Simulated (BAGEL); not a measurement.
# RI-MP2/aug-cc-pVDZ (density fitting with qzvpp-jkfit) run of GaH2Br (SMILES [GaH2][Br])

What is the energy change on altering one bond length of GaH2Br at RI-MP2/aug-cc-pVDZ (density fitting with qzvpp-jkfit)? 

Program for the calculation: BAGEL 1.2.2.

3 further runs of the same task are left out: 2 that didn't finish, 1 set aside as unsound or not needed.

## Step 1: The molecule

The species is GaH2Br (4 atoms), meant as a singlet with charge 0. SMILES: `[GaH2][Br]`. Geometry: relaxed at PBE0-D4/def2-TZVP.

Bond lengths: Ga1–Br2 2.294 Å, Ga1–H3 1.557 Å, Ga1–H4 1.557 Å. Angles: Br2–Ga1–H3 115.4°, Br2–Ga1–H4 115.4°, H3–Ga1–H4 129.2°.

## Step 2: The energy at RI-MP2/aug-cc-pVDZ (density fitting with qzvpp-jkfit)

calc.json reads:

```json
{ "bagel": [

{
  "title": "molecule",
  "basis": "aug-cc-pvdz.json",
  "df_basis": "qzvpp-jkfit",
  "angstrom": "true",
  "geometry": [
    { "atom": "Ga", "xyz": [      -0.204200,       0.020100,      -0.098100 ] },
    { "atom": "Br", "xyz": [       1.883000,      -0.317000,       0.792600 ] },
    { "atom": "H", "xyz": [      -1.324000,      -0.909600,       0.453800 ] },
    { "atom": "H", "xyz": [      -0.299300,       1.146100,      -1.168600 ] }
  ]
},

{ "title": "hf", "charge": 0 },

{ "title": "mp2", "charge": 0, "ncore": 18 }

]}
```

The basis set aug-cc-pVDZ is read from a file made from the Basis Set Exchange's data (not shown).

The run is started by

```console
$ BAGEL_NUM_THREADS=1 BAGEL calc.json > calc.out
```

Log:

```text
* using 1 threads per process

  ===============================================================
  ===============================================================

  *** Geometry ***

  { "atom" : "Ga", "xyz" : [     -0.385882,      0.037983,     -0.185382 ] },
  { "atom" : "Br", "xyz" : [      3.558354,     -0.599043,      1.497797 ] },
  { "atom" : "H", "xyz" : [     -2.501997,     -1.718895,      0.857558 ] },
  { "atom" : "H", "xyz" : [     -0.565595,      2.165815,     -2.208334 ] },

  Number of auxiliary basis functions:      568

  Since a DF basis is specified, we compute 2- and 3-index integrals:
    o Being stored without compression. Storage requirement is 0.037 GB

  Number of basis functions:       90
  Number of electrons      :       68

    * METHOD: MOLECULE                             0.38

  *** RHF ***

  === Nuclear Repulsion ===
   282.8276995302

      * DIIS with orbital gradients will be used.

  === RHF iteration (aug-cc-pvdz.json) ===
      0      -4496.77339900          0.00642050           0.13
      1      -4496.81201343          0.00233817           0.12
      2      -4496.81589387          0.00064014           0.12
      3      -4496.81625549          0.00010950           0.12
      4      -4496.81626262          0.00003011           0.12
      5      -4496.81626351          0.00000937           0.12
      6      -4496.81626361          0.00000155           0.12
      7      -4496.81626361          0.00000030           0.12
      8      -4496.81626361          0.00000009           0.12
      9      -4496.81626361          0.00000003           0.12
     10      -4496.81626361          0.00000001           0.12
    * SCF iteration converged.

    * Permanent dipole moment:
           (    0.774824,    -0.125090,     0.330571) a.u.

    * METHOD: HF                                   1.70

  *** RHF ***

  === Nuclear Repulsion ===
   282.8276995302

      * DIIS with orbital gradients will be used.

  === RHF iteration (aug-cc-pvdz.json) ===
      0      -4496.81626361          0.00000000           0.12
    * SCF iteration converged.

    * Permanent dipole moment:
           (    0.774824,    -0.125090,     0.330571) a.u.

  === DF-MP2 calculation ===

    * freezing 18 orbitals
    * 3-index integral transformation done
    * assembly done

      MP2 correlation energy:   -0.2307697120      0.05

      MP2 total energy:       -4497.0470333250

    * METHOD: MP2                                  0.30

  ===============================================================
```

It took 2.5 s on 1 thread of Arm Neoverse V1, shared host; peak memory 0.15 GiB.

## Step 3: The distorted shape, same level

input.json reads:

```json
{ "bagel": [

{
  "title": "molecule",
  "basis": "aug-cc-pvdz.json",
  "df_basis": "qzvpp-jkfit",
  "angstrom": "true",
  "geometry": [
    { "atom": "Ga", "xyz": [      -0.175672,      -0.317676,       0.223028 ] },
    { "atom": "Br", "xyz": [       1.911528,      -0.654776,       1.113728 ] },
    { "atom": "H", "xyz": [      -1.295472,      -1.247376,       0.774928 ] },
    { "atom": "H", "xyz": [      -0.299300,       1.146100,      -1.168600 ] }
  ]
},

{
  "title": "hf"
},

{
  "title": "mp2",
  "ncore": 18
}

]}
```

The basis set aug-cc-pVDZ is read from a file made from the Basis Set Exchange's data (not shown).

The run is started by

```console
$ BAGEL_NUM_THREADS=1 BAGEL input.json > input.out
```

Log:

```text
* using 1 threads per process

  ===============================================================
  ===============================================================

  *** Geometry ***

  { "atom" : "Ga", "xyz" : [     -0.331972,     -0.600321,      0.421462 ] },
  { "atom" : "Br", "xyz" : [      3.612264,     -1.237347,      2.104641 ] },
  { "atom" : "H", "xyz" : [     -2.448087,     -2.357199,      1.464402 ] },
  { "atom" : "H", "xyz" : [     -0.565595,      2.165815,     -2.208334 ] },

  Number of auxiliary basis functions:      568

  Since a DF basis is specified, we compute 2- and 3-index integrals:
    o Being stored without compression. Storage requirement is 0.037 GB

  Number of basis functions:       90
  Number of electrons      :       68

    * METHOD: MOLECULE                             0.37

  *** RHF ***

  === Nuclear Repulsion ===
   279.7928297766

      * DIIS with orbital gradients will be used.

  === RHF iteration (aug-cc-pvdz.json) ===
      0      -4496.73460582          0.00622728           0.13
      1      -4496.77518278          0.00243782           0.12
      2      -4496.77983940          0.00071352           0.12
      3      -4496.78036082          0.00013046           0.12
      4      -4496.78037153          0.00003516           0.12
      5      -4496.78037284          0.00001090           0.12
      6      -4496.78037299          0.00000202           0.12
      7      -4496.78037299          0.00000041           0.12
      8      -4496.78037299          0.00000012           0.12
      9      -4496.78037299          0.00000004           0.12
     10      -4496.78037299          0.00000001           0.12
    * SCF iteration converged.

    * Permanent dipole moment:
           (    0.684428,     0.152046,     0.048545) a.u.

    * METHOD: HF                                   1.64

  *** RHF ***

  === Nuclear Repulsion ===
   279.7928297766

      * DIIS with orbital gradients will be used.

  === RHF iteration (aug-cc-pvdz.json) ===
      0      -4496.78037299          0.00000000           0.12
    * SCF iteration converged.

    * Permanent dipole moment:
           (    0.684429,     0.152046,     0.048545) a.u.

  === DF-MP2 calculation ===

    * freezing 18 orbitals
    * 3-index integral transformation done
    * assembly done

      MP2 correlation energy:   -0.2314830752      0.05

      MP2 total energy:       -4497.0118560670

    * METHOD: MP2                                  0.30

  ===============================================================
```

Run time: 2.5 s. Hardware: 1 thread of Arm Neoverse V1, shared host; peak memory 0.15 GiB.

## Step 4: Results

At RI-MP2/aug-cc-pVDZ (density fitting with qzvpp-jkfit), 18 core orbitals frozen:

| quantity | value |
| --- | --- |
| first shape: total energy | -4497.04703 Eh |
| first shape: correlation energy (18 core orbitals frozen) | -230.8 mEh |
| distorted shape: total energy | -4497.01186 Eh |
| distorted shape: correlation energy (18 core orbitals frozen) | -231.5 mEh |
| energy change with the Ga1–H4 bond stretched from 1.557 to 2.024 Å | 0.957 eV |

**Reading.** With the Ga1–H4 bond stretched from 1.557 to 2.024 Å the energy rises by 0.96 eV (92.4 kJ/mol). The first shape isn't relaxed at this level, so the change isn't measured from a minimum.
